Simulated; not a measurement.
# ScAl2N3: what a guessed cell relaxes into

Where does this trial cell of ScAl2N3 go when cell and atoms are let free, and does the end survive a random kick?

Method: DFT PBE, scalar-relativistic, plane waves, PAW.

## 1. The starting structure

It takes space group P-3m1 (No. 164, trigonal). Conventional cell: a = 3.361 Å, b = 3.361 Å, c = 8.233 Å, α = 90.00°, β = 90.00°, γ = 120.00°. Sc (site symmetry -3m) has 6 N at 2.38 Å as nearest neighbours. Al (site symmetry 3m) is surrounded by 6 N at 2.38 Å. N (site symmetry 3m) has 3 Al at 2.38 Å and 3 Sc at 2.38 Å as nearest neighbours. N (site symmetry -3m) is surrounded by 6 Al at 2.38 Å.

As a file:

```cif
data_structure
_symmetry_space_group_name_H-M 'P 1'
_symmetry_Int_Tables_number 1
_cell_length_a 3.3611
_cell_length_b 3.3611
_cell_length_c 8.2330
_cell_angle_alpha 90.000
_cell_angle_beta 90.000
_cell_angle_gamma 120.000
_cell_volume 80.55
loop_
_atom_site_label
_atom_site_type_symbol
_atom_site_fract_x
_atom_site_fract_y
_atom_site_fract_z
_atom_site_occupancy
Sc1 Sc 0.00000 0.00000 0.00000 1
Al1 Al 0.66667 0.33333 0.33333 1
Al2 Al 0.33333 0.66667 0.66667 1
N1 N 0.33333 0.66667 0.16667 1
N2 N 0.00000 0.00000 0.50000 1
N3 N 0.66667 0.33333 0.83333 1
```


## 2. Probe: one point on a coarse mesh

input.yaml reads:

```yaml
crystal:
  lattice:
    - [3.36109966, 0.0, 0.0]
    - [-1.68054983, 2.91079769, 0.0]
    - [0.0, 0.0, 8.23297915]
  atoms:
    - { symbol: Sc, position: [0.0, 0.0, 0.0] }
    - { symbol: Al, position: [0.66666667, 0.33333333, 0.33333333] }
    - { symbol: Al, position: [0.33333333, 0.66666667, 0.66666667] }
    - { symbol: "N", position: [0.33333333, 0.66666667, 0.16666667] }
    - { symbol: "N", position: [0.0, 0.0, 0.5] }
    - { symbol: "N", position: [0.66666667, 0.33333333, 0.83333333] }
basis:
  ecutwfc: 420
kpoints:
  mp_grid: { grid: [6, 6, 2] }
hamiltonian:
  xc: pbe
scf:
  occupations: { method: gaussian, width: 0.1 }
  lower_state_search: "off"
output:
  forces: true
  stress: true
  eigenvalues: true
```

On the command line:

```sh
$ dft run input.yaml --threads 1 --pin off --max-ram 2560MiB --backend cpu --events-out ev --progress --plain --runs-dir out
```

What it wrote, cut to the lines that bear on the results:

```text
Warning: RAYON_NUM_THREADS=1 ignored (pool sized by the plan → 1); use --threads N
[...]
Pseudopotentials: kind: paw
Pseudopotential: Sc, paw, valence charge 11, recommended cutoff 420 eV (normal), Sc.paw
Pseudopotential: Al, paw, valence charge 3, recommended cutoff 420 eV (normal), Al.paw
Pseudopotential: N, paw, valence charge 5, recommended cutoff 420 eV (normal), N.paw
Functional definition: PBE
[...]
Crystal: 6 atoms, lattice volume = 80.547 Å³
Basis set: ecut = 420 eV, 1587 PW (Γ), exchange–correlation on 48×48×120 points (8 copies of the dense FFT grid, shifted against one another)
Bands: 22, of which v1, the nominal top of the filled ones, is band 16 counted from 1 (15 counted from 0)
Symmetry: 12 space group operations
[...]
  atom   1  Sc    -0.00000000    -0.00000000     0.00000000
  atom   2  Al     0.00000000     0.00000000     0.01144364
  atom   3  Al    -0.00000000    -0.00000000    -0.01144364
  atom   4  N      0.00000000    -0.00000000     0.80417136
  atom   5  N      0.00000000     0.00000000     0.00000000
  atom   6  N     -0.00000000     0.00000000    -0.80417136
[...]
--- Stress (GPa, compression-positive) ---
      -36.303891       0.000000      -0.000000
        0.000000     -36.303891       0.000000
       -0.000000       0.000000     -39.137789
  P = ⅓ Tr σ = -37.2485 GPa (-372.485 kbar)
--- Band table (eV; the first three rows and the last of 14) ---
  k-point 0: bands = ["-41.8359", "-20.4533", "-20.2945", "-20.2945", "-6.7176", "-5.5897", "-5.5564", "2.3666", "3.1755", "5.7628", "5.7628", "6.7580", "6.7580", "7.1100", "7.1426", "7.1426", "8.2166", "10.1401", "10.1401", "10.1471", "11.4020"]
[...]
```

Wall time 0.9 s (1 thread of Intel Xeon 6975P-C (Granite Rapids), shared host); peak memory 0.36 GiB.

Read-out: pressure -37.2 GPa, largest force 0.80 eV/Å, gap on this mesh 1.07 eV. A guess like this is first relaxed loosely on the coarse mesh.

## 3. Rough relaxation on the coarse mesh

Changes to input.yaml since step 2:

```diff
@@ -25 +25,6 @@
   eigenvalues: true
+relax:
+  adjacent_minimum: "off"
+  f_tol: 0.04
+  max_steps: 70
+  cell: { stress_tol: 0.4 }
```

On the command line:

```sh
$ dft run input.yaml --threads 1 --pin off --max-ram 2560MiB --backend cpu --events-out ev --progress --plain --runs-dir out
```

What it wrote:

```text
Warning: RAYON_NUM_THREADS=1 ignored (pool sized by the plan → 1); use --threads N
Engine: dft, x86_64-unknown-linux-gnu
[... 5 set-up lines as earlier in the session ...]
  parameter kappa = 0.804
  parameter beta = 0.06672455060314922
  exchange = pbe_x(kappa = kappa, mu = beta*pi^2/3)
  correlation = pbe_c(beta = beta)
Crystal: 6 atoms, lattice volume = 80.547 Å³
Basis set: ecut = 420 eV, 1587 PW (Γ), exchange–correlation on 48×48×120 points (8 copies of the dense FFT grid, shifted against one another)
Bands: 22, of which v1, the nominal top of the filled ones, is band 16 counted from 1 (15 counted from 0)
[... 1 set-up line as earlier in the session ...]
Space group: P-3m1 (ITA 164), of the structure as read, at distance tolerance 4.3e-5 Å
k-points: 14 of 72
Non-local potential: Sc, projectors of the file, l = 0: 3, l = 1: 2, l = 2: 3, l = 3: 1
Non-local potential: Al, projectors of the file, l = 0: 2, l = 1: 2, l = 2: 1
Non-local potential: N, projectors of the file, l = 0: 2, l = 1: 2, l = 2: 1
PAW form: soft (Blöchl's): semilocal exchange-correlation on the pseudo side does not see the compensation charge
PAW one-centre angular grid: Sc, 590 points (default); XC on 64 Gauss nodes
PAW one-centre angular grid: Al, 110 points (default); XC on 64 Gauss nodes
PAW one-centre angular grid: N, 110 points (default); XC on 64 Gauss nodes
Initial density: superposition of atomic densities (neutral atoms: chi_scale 0, normalization atom), corrected by the library's trained network
Initial wavefunctions: pseudopotential atomic-orbital guess
Functional: x = pbe(κ = 0.804, μ = 0.2195149727645171), c = pbe(β = 0.06672455060314922)
SCF iter   1: F=—  HF=-4367.035172 eV  |F-HF|=—  |Δ(HF+E_count)|=         —  Δρ=2.55e-3  dr2=9.24e-3  ethr=1.77e-3  ⟨swp⟩=6.5  Hψ=1537  notcnv=0
preconditioner: auto → Resta (q_TF=auto, 2.339 Å⁻¹)  ε∞=6.7  [insulator: Δε(μ)=1.091 eV  Ē_g=8.518 eV  σ=0.100 eV  W_gap=1.00  n_scr=24 (ndim 8)  ℏωp=20.3 eV  f_vac=0.000  D(μ)=0.00/eV (n_scr^D=0)  ε∞_Penn≈6.7]
SCF iter   2: F=—  HF=-4367.033673 eV  |F-HF|=—  |Δ(HF+E_count)|=   1.50e-3  Δρ=1.37e-3  dr2=1.11e-3  ethr=2.89e-5  ⟨swp⟩=2.1  Hψ=536  notcnv=0  defer=1
SCF iter   3: F=—  HF=-4367.033610 eV  |F-HF|=—  |Δ(HF+E_count)|=   6.31e-5  Δρ=5.98e-4  dr2=3.88e-4  ethr=3.48e-6  ⟨swp⟩=2.1  Hψ=420  notcnv=0  defer=1
SCF iter   4: F=—  HF=-4367.033608 eV  |F-HF|=—  |Δ(HF+E_count)|=   1.70e-6  Δρ=2.47e-4  dr2=7.77e-5  ethr=1.21e-6  ⟨swp⟩=2.2  Hψ=403  notcnv=0  defer=1
SCF iter   5: F=—  HF=-4367.033623 eV  |F-HF|=—  |Δ(HF+E_count)|=   1.45e-5  Δρ=5.78e-5  dr2=4.68e-6  ethr=2.43e-7  ⟨swp⟩=2.1  Hψ=421  notcnv=0  defer=1
SCF iter   6: F=—  HF=-4367.033622 eV  |F-HF|=—  |Δ(HF+E_count)|=   3.19e-7  Δρ=2.04e-5  dr2=3.56e-7  ethr=1.46e-8  ⟨swp⟩=2.0  Hψ=414  notcnv=0  defer=1
SCF iter   7: F=-4367.033622 eV  HF=-4367.033622 eV  |F-HF|=1.62e-10  |Δ(HF+E_count)|=   4.32e-9  Δρ=5.54e-6  dr2=2.49e-8  ethr=3.13e-10  ⟨swp⟩=7.9  Hψ=1244  notcnv=0
SCF 1 converged in 7 iterations: F = -4367.033622 eV  dr2 = 2.49e-8
relax step   1: F+E_penalty+E_count = -4367.03362222 eV  Δ(F+E_penalty+E_count) = +0.000e0 eV  max|allowed force component| = 8.042e-1 eV/Å  Δτ_max = 0.0000 Å  P = -37.249 GPa  Ω = 80.547 Å³  (7 SCF iters, dr2 threshold 1.00e-7 eV, accepted)
Crystal: 6 atoms, lattice volume = 70.046 Å³
Basis set: ecut = 420 eV, 1383 PW (Γ), exchange–correlation on 48×48×120 points (8 copies of the dense FFT grid, shifted against one another)
Initial density: handed on by an earlier stage of this run
Initial wavefunctions: those handed on with the density
iter 1 solved again at ethr=1.32e-3 eV; its pass at ethr=3.10e-3 eV (dr2=4.24e-1 eV) is discarded
SCF iter   1: F=—  HF=-4369.468016 eV  |F-HF|=—  |Δ(HF+E_count)|=         —  Δρ=1.74e-2  dr2=4.26e-1  ethr=1.32e-3  ⟨swp⟩=1.0  Hψ=1938  notcnv=0
preconditioner: auto → none  [insulator: Δε(μ)=1.532 eV  Ē_g=9.410 eV  σ=0.100 eV  W_gap=1.00  n_scr=10 (ndim 8)  ℏωp=21.7 eV  f_vac=0.000  D(μ)=0.00/eV (n_scr^D=0)  ε∞_Penn≈6.3]
SCF iter   2: F=—  HF=-4369.362908 eV  |F-HF|=—  |Δ(HF+E_count)|=   1.05e-1  Δρ=4.62e-3  dr2=1.20e-2  ethr=1.32e-3  ⟨swp⟩=2.6  Hψ=560  notcnv=0  defer=2
SCF iter   3: F=—  HF=-4369.360429 eV  |F-HF|=—  |Δ(HF+E_count)|=   2.48e-3  Δρ=1.93e-3  dr2=1.67e-3  ethr=3.76e-5  ⟨swp⟩=2.4  Hψ=544  notcnv=0  defer=3
SCF iter   4: F=—  HF=-4369.360416 eV  |F-HF|=—  |Δ(HF+E_count)|=   1.37e-5  Δρ=4.28e-4  dr2=1.66e-4  ethr=5.21e-6  ⟨swp⟩=2.8  Hψ=409  notcnv=0  defer=3
SCF iter   5: F=—  HF=-4369.360380 eV  |F-HF|=—  |Δ(HF+E_count)|=   3.53e-5  Δρ=6.25e-5  dr2=1.46e-6  ethr=5.19e-7  ⟨swp⟩=2.0  Hψ=436  notcnv=0  defer=3
SCF iter   6: F=-4369.360381 eV  HF=-4369.360381 eV  |F-HF|=2.83e-9  |Δ(HF+E_count)|=   8.07e-7  Δρ=1.52e-5  dr2=9.67e-8  ethr=1.87e-9  ⟨swp⟩=8.4  Hψ=1358  notcnv=0
SCF 2 converged in 6 iterations: F = -4369.360381 eV  dr2 = 9.67e-8
relax step   2: F+E_penalty+E_count = -4369.36038114 eV  Δ(F+E_penalty+E_count) = -2.327e0 eV  max|allowed force component| = 9.111e-1 eV/Å  Δτ_max = 0.0359 Å  P = -29.630 GPa  Ω = 70.046 Å³  energy of the carried Pulay correction = +2.352e-2 eV  (6 SCF iters, dr2 threshold 6.00e-7 eV, accepted)
Crystal: 6 atoms, lattice volume = 59.681 Å³
Basis set: ecut = 420 eV, 1165 PW (Γ), exchange–correlation on 48×48×120 points (8 copies of the dense FFT grid, shifted against one another)
iter 1 solved again at ethr=1.45e-3 eV; its pass at ethr=3.10e-3 eV (dr2=4.63e-1 eV) is discarded
SCF iter   1: F=—  HF=-4370.996609 eV  |F-HF|=—  |Δ(HF+E_count)|=         —  Δρ=2.37e-2  dr2=4.66e-1  ethr=1.45e-3  ⟨swp⟩=1.1  Hψ=1974  notcnv=0
preconditioner: auto → none  [insulator: Δε(μ)=1.252 eV  Ē_g=10.570 eV  σ=0.100 eV  W_gap=1.00  n_scr=10 (ndim 8)  ℏωp=23.5 eV  f_vac=0.000  D(μ)=0.00/eV (n_scr^D=0)  ε∞_Penn≈6.0]
SCF iter   2: F=—  HF=-4370.861861 eV  |F-HF|=—  |Δ(HF+E_count)|=   1.35e-1  Δρ=5.74e-3  dr2=1.75e-2  ethr=1.45e-3  ⟨swp⟩=2.7  Hψ=621  notcnv=0  defer=2
SCF iter   3: F=—  HF=-4370.857456 eV  |F-HF|=—  |Δ(HF+E_count)|=   4.41e-3  Δρ=2.46e-3  dr2=2.04e-3  ethr=5.47e-5  ⟨swp⟩=2.1  Hψ=490  notcnv=0  defer=3
SCF iter   4: F=—  HF=-4370.857206 eV  |F-HF|=—  |Δ(HF+E_count)|=   2.49e-4  Δρ=7.01e-4  dr2=3.92e-4  ethr=6.37e-6  ⟨swp⟩=2.8  Hψ=437  notcnv=0  defer=3
SCF iter   5: F=—  HF=-4370.857132 eV  |F-HF|=—  |Δ(HF+E_count)|=   7.45e-5  Δρ=1.02e-4  dr2=4.05e-6  ethr=1.22e-6  ⟨swp⟩=2.1  Hψ=410  notcnv=0  defer=3
SCF iter   6: F=-4370.857133 eV  HF=-4370.857133 eV  |F-HF|=9.64e-8  |Δ(HF+E_count)|=   9.96e-7  Δρ=2.75e-5  dr2=3.20e-7  ethr=1.87e-9  ⟨swp⟩=9.0  Hψ=1429  notcnv=0
SCF 3 converged in 6 iterations: F = -4370.857133 eV  dr2 = 3.20e-7
relax step   3: F+E_penalty+E_count = -4370.85713264 eV  Δ(F+E_penalty+E_count) = -1.497e0 eV  max|allowed force component| = 3.288e-1 eV/Å  Δτ_max = 0.0776 Å  P = -9.391 GPa  Ω = 59.681 Å³  energy of the carried Pulay correction = +5.020e-2 eV  (6 SCF iters, dr2 threshold 6.00e-7 eV, accepted)
[... 11 lines left out ...]
relax step   4: F+E_penalty+E_count = -4370.95171206 eV  Δ(F+E_penalty+E_count) = -9.458e-2 eV  max|allowed force component| = 2.048e-1 eV/Å  Δτ_max = 0.0419 Å  P = +2.663 GPa  Ω = 56.253 Å³  energy of the carried Pulay correction = +5.991e-2 eV  (6 SCF iters, dr2 threshold 6.00e-7 eV, accepted)
[... 11 lines left out ...]
relax step   5: F+E_penalty+E_count = -4370.95830114 eV  Δ(F+E_penalty+E_count) = -6.589e-3 eV  max|allowed force component| = 7.618e-2 eV/Å  Δτ_max = 0.0164 Å  P = +0.484 GPa  Ω = 56.831 Å³  energy of the carried Pulay correction = +5.824e-2 eV  (6 SCF iters, dr2 threshold 6.00e-7 eV, accepted)
[... 11 lines left out ...]
relax step   6: F+E_penalty+E_count = -4370.95866104 eV  Δ(F+E_penalty+E_count) = -3.599e-4 eV  max|allowed force component| = 3.104e-2 eV/Å  Δτ_max = 0.0033 Å  P = -0.472 GPa  Ω = 57.060 Å³  energy of the carried Pulay correction = +5.758e-2 eV  (6 SCF iters, dr2 threshold 6.00e-7 eV, accepted)
[... 12 lines left out ...]
relax step   7: F+E_penalty+E_count = -4370.95962365 eV  Δ(F+E_penalty+E_count) = -9.626e-4 eV  max|allowed force component| = 1.096e-3 eV/Å  Δτ_max = 0.0017 Å  P = +0.000 GPa  Ω = 56.938 Å³  energy of the carried Pulay correction = +5.793e-2 eV  (6 SCF iters, dr2 threshold 6.00e-7 eV, accepted)
[... 12 lines left out ...]
relax step   8: F+E_penalty+E_count = -4370.94553113 eV  Δ(F+E_penalty+E_count) = +1.409e-2 eV  max|allowed force component| = 1.512e-3 eV/Å  Δτ_max = 0.0000 Å  P = -0.465 GPa  Ω = 56.938 Å³  stress off target by 4.68e-1 GPa  SCF on the basis re-selected at this cell (its energy is not comparable with the rows above)  (6 SCF iters)
[... 14 lines left out ...]
relax step   9: F+E_penalty+E_count = -4370.94605153 eV  Δ(F+E_penalty+E_count) = -5.204e-4 eV  max|allowed force component| = 6.576e-4 eV/Å  Δτ_max = 0.0003 Å  P = +0.007 GPa  Ω = 56.822 Å³  energy of the carried Pulay correction = +3.534e-4 eV  (6 SCF iters, dr2 threshold 5.48e-7 eV, accepted)
iter 1 solved again at ethr=2.56e-8 eV; its pass at ethr=3.10e-3 eV (dr2=8.18e-6 eV) is discarded
SCF iter   1: F=—  HF=-4370.945605 eV  |F-HF|=—  |Δ(HF+E_count)|=         —  Δρ=1.52e-5  dr2=1.98e-8  ethr=2.56e-8  ⟨swp⟩=3.1  Hψ=2438  notcnv=0
preconditioner: auto → none  [insulator: Δε(μ)=1.066 eV  Ē_g=10.956 eV  σ=0.100 eV  W_gap=1.00  n_scr=10 (ndim 8)  ℏωp=24.1 eV  f_vac=0.000  D(μ)=0.00/eV (n_scr^D=0)  ε∞_Penn≈5.9]
SCF iter   2: F=—  HF=-4370.945637 eV  |F-HF|=—  |Δ(HF+E_count)|=   3.26e-5  Δρ=7.39e-6  dr2=4.93e-9  ethr=6.19e-11  ⟨swp⟩=2.0  Hψ=511  notcnv=0
iter 3 did not close the SCF: its close was put off for the readings that it lacked (scf_convergence_deferred on its scf_iter line)
SCF iter   3: F=-4370.945638 eV  HF=-4370.945638 eV  |F-HF|=2.03e-9  |Δ(HF+E_count)|=   1.41e-8  Δρ=2.69e-6  dr2=7.01e-10  ethr=1.54e-11  ⟨swp⟩=2.0  Hψ=437  notcnv=0
iter 4 did not close the SCF: its close was put off for the readings that it lacked (scf_convergence_deferred on its scf_iter line)
SCF iter   4: F=-4370.945638 eV  HF=-4370.945638 eV  |F-HF|=1.82e-12  |Δ(HF+E_count)|=   2.30e-9  Δρ=3.45e-7  dr2=3.77e-11  ethr=2.19e-12  ⟨swp⟩=2.0  Hψ=476  notcnv=0
iter 5 did not close the SCF: its close was put off for the readings that it lacked (scf_convergence_deferred on its scf_iter line)
SCF iter   5: F=-4370.945638 eV  HF=-4370.945638 eV  |F-HF|=9.09e-13  |Δ(HF+E_count)|=  1.36e-11  Δρ=1.11e-7  dr2=4.56e-12  ethr=1.00e-12  ⟨swp⟩=1.0  Hψ=308  notcnv=0
iter 6 did not close the SCF: its close was put off for the readings that it lacked (scf_convergence_deferred on its scf_iter line)
SCF iter   6: F=-4370.945638 eV  HF=-4370.945638 eV  |F-HF|=9.09e-13  |Δ(HF+E_count)|=  2.73e-12  Δρ=2.35e-8  dr2=1.59e-13  ethr=1.00e-12  ⟨swp⟩=1.0  Hψ=308  notcnv=0
SCF iter   7: F=-4370.945638 eV  HF=-4370.945638 eV  |F-HF|=9.09e-13  |Δ(HF+E_count)|=    0.00e0  Δρ=5.92e-9  dr2=1.73e-14  ethr=1.00e-12  ⟨swp⟩=1.0  Hψ=672  notcnv=0
SCF 10 converged in 7 iterations: F = -4370.945638 eV  dr2 = 1.73e-14
relax step  10: F+E_penalty+E_count = -4370.94563750 eV  Δ(F+E_penalty+E_count) = +4.140e-4 eV  max|allowed force component| = 7.656e-4 eV/Å  Δτ_max = 0.0000 Å  P = -0.000 GPa  Ω = 56.822 Å³  stress off target by 5.06e-4 GPa  SCF on the basis re-selected at this cell (its energy is not comparable with the rows above)  (7 SCF iters)
basis re-selected at this cell: Δ(F+E_penalty+E_count) = +4.140e-4 eV, ΔP = -0.008 GPa vs the last step (what re-selecting the basis moved, of the pressure what is left beyond the Pulay correction that the steps carried, after the strain that the cell walked since its last selection, with what the two solves' SCF thresholds leave and, on support functions, any second-order correction that the steps lacked; it is no measure of the basis error at this ecutwfc). This SCF's stress stands 5.06e-4 GPa from its target on what of the cell is left free (relax.cell.stress_tol is 4.00e-1 GPa) and its largest allowed force component is 7.66e-4 eV/Å (relax.f_tol is 4.00e-2 eV/Å): within both
SCF converged after 7 iterations
Free energy (F): -4370.945638 eV
Harris-Foulkes:  -4370.945638 eV  (|F-HF|=9.09e-13)
Internal energy: -4370.945638 eV  (E = F + TS)
E sigma→0 (E₀):  -4370.945638 eV
Fermi energy:    12.247727 eV
--- Per-component energies (eV) ---
  E_band       = -26.587028
  E_kinetic    = 717.445720
  E_local      = -1494.466013  (includes V_loc(G=0)·N_el)
  E_nonlocal   = 233.158492
  E_hartree    = 561.834781
  E_xc         = -372.311167
  E_vxc        = -427.524091  (∫ρ·V_xc dr)
  E_paw        = -2270.745650  (= ΣΔE_a)
  E_vpaw       = -178.870987  (= ΣTr[D̂ρ^β])
  E_aug_tail   = 0.000293  (compensation charges beyond the density's cutoff)
  E_ewald      = -1745.862092
  E_smearing   = -0.000000  (= −TS)
  E_closure    = 0.000000  (closes the sum)
  Σ components = -4370.945638   (vs F -4370.945638, Δ=0.00e0)
--- Forces (eV/Å), atoms counted from 1 ---
  atom   1  Sc     0.00000000    -0.00000000     0.00000000
  atom   2  Al     0.00000000     0.00000000    -0.00034605
  atom   3  Al    -0.00000000    -0.00000000     0.00034605
  atom   4  N     -0.00000000    -0.00000000     0.00076556
  atom   5  N      0.00000000    -0.00000000     0.00000000
  atom   6  N      0.00000000     0.00000000    -0.00076556
  max |Σ_I F_I| component: 2.54e-17 eV/Å
--- Stress (GPa, compression-positive) ---
       -0.000011      -0.000000       0.000000
       -0.000000      -0.000011       0.000000
        0.000000       0.000000      -0.000506
  P = ⅓ Tr σ = -0.0002 GPa (-0.002 kbar)
--- Band table (eV; the first three rows and the last of 14) ---
  k-point 0: bands = ["-36.5625", "-15.4015", "-14.8782", "-14.8782", "-4.7345", "-2.6291", "-2.3674", "6.1125", "6.9202", "9.7281", "9.7281", "10.5800", "10.5800", "11.4485", "11.4485", "11.7198", "14.4465", "15.1241", "15.1241", "16.7366", "17.2533", "17.2533"]
  k-point 1: bands = ["-36.5625", "-15.4018", "-14.8782", "-14.8782", "-4.5117", "-3.5122", "-1.5787", "4.9548", "9.4104", "9.6615", "9.6615", "9.7722", "10.8781", "10.8781", "11.1871", "11.1871", "14.9039", "15.1551", "15.1551", "16.8146", "17.3144", "17.3144"]
  k-point 2: bands = ["-36.5313", "-15.3435", "-15.0978", "-14.9222", "-4.2909", "-2.4404", "-2.0391", "6.0222", "7.1874", "8.8621", "9.3415", "9.6301", "9.6887", "10.1609", "11.0725", "11.1994", "14.5032", "15.2576", "15.6614", "16.9636", "17.4421", "18.0365"]
  k-point 13: bands = ["-36.4204", "-15.4524", "-15.4524", "-15.1352", "-1.6663", "-1.4218", "-1.4218", "5.5696", "5.5696", "6.2781", "6.9966", "6.9966", "8.4683", "9.2693", "9.2693", "10.1229", "15.6801", "15.6801", "16.3571", "17.4411", "17.4411", "20.6310"]
--- Relaxed structure (8 steps of the walk, 8 accepted, 2 SCFs on fresh bases) ---
  F+E_penalty+E_count = -4370.94563750 eV   max|allowed force component| = 7.656e-4 eV/Å   (the final SCF, on the basis selected at the relaxed cell)
  cell:  # Å, volume = 56.8215 Å³
    - [2.9967692799951386, 2.2233635905588914e-33, -5.497787674208089e-17]
    - [-1.4983846399975693, 2.5952783257565915, 2.7488938371040442e-17]
    - [-1.3466774530132378e-16, 3.793916758957699e-33, 7.305933856772221]
  atoms:
    - { symbol: Sc, position: [-2.3114581869595147e-33, -7.566734198603359e-33, -4.301877889227718e-19] }
    - { symbol: Al, position: [0.6666666666666666, 0.3333333333333333, 0.3395335320648712] }
    - { symbol: Al, position: [0.3333333333333333, 0.6666666666666666, 0.6604664679351288] }
    - { symbol: N, position: [0.3333333333333333, 0.6666666666666666, 0.18399050368796807] }
    - { symbol: N, position: [-6.162975822039155e-32, -5.268007968355936e-32, 0.49999999999999994] }
    - { symbol: N, position: [0.6666666666666666, 0.3333333333333333, 0.8160094963120318] }
```

It took 9.3 s on 1 thread of Intel Xeon 6975P-C (Granite Rapids), shared host; peak memory 0.37 GiB.

The steps of the relaxation:

| step | E - E(step 1) (eV/cell) | largest force component (eV/Å) | pressure (GPa) | volume (Å³) |
| --- | --- | --- | --- | --- |
| 1 | 0.0000 | 0.8042 | -37.25 | 80.55 |
| 2 | -2.3268 | 0.9111 | -29.63 | 70.05 |
| 3 | -3.8235 | 0.3288 | -9.39 | 59.68 |
| 4 | -3.9181 | 0.2048 | 2.66 | 56.25 |
| 5 | -3.9247 | 0.0762 | 0.48 | 56.83 |
| 6 | -3.9250 | 0.0310 | -0.47 | 57.06 |
| 7 | -3.9260 | 0.0011 | 0.00 | 56.94 |
| 8 | -3.9119 | 0.0015 | -0.46 | 56.94 |
| 9 | -3.9124 | 0.0007 | 0.01 | 56.82 |
| 10 | -3.9120 | 0.0008 | 0.00 | 56.82 |

Step 1 is the start. Steps 8, 10 each repeat the geometry before them on a plane-wave basis chosen anew, so the energy can jump there without any move.

|  | before | after | change |
| --- | --- | --- | --- |
| a (Å) | 3.361 | 2.997 | -10.8 % |
| b (Å) | 3.361 | 2.997 | -10.8 % |
| c (Å) | 8.233 | 7.306 | -11.3 % |
| volume (Å³/atom) | 13.42 | 9.47 | -29.5 % |
| shortest distance (Å) | 2.377 | 2.070 | -12.9 % |
| space group (0.01 Å) | P-3m1 | P-3m1 | same |

The run keeps the 12 symmetry operations of the start, so it could not have lowered the symmetry.

(Continued in part 2 of 3.)
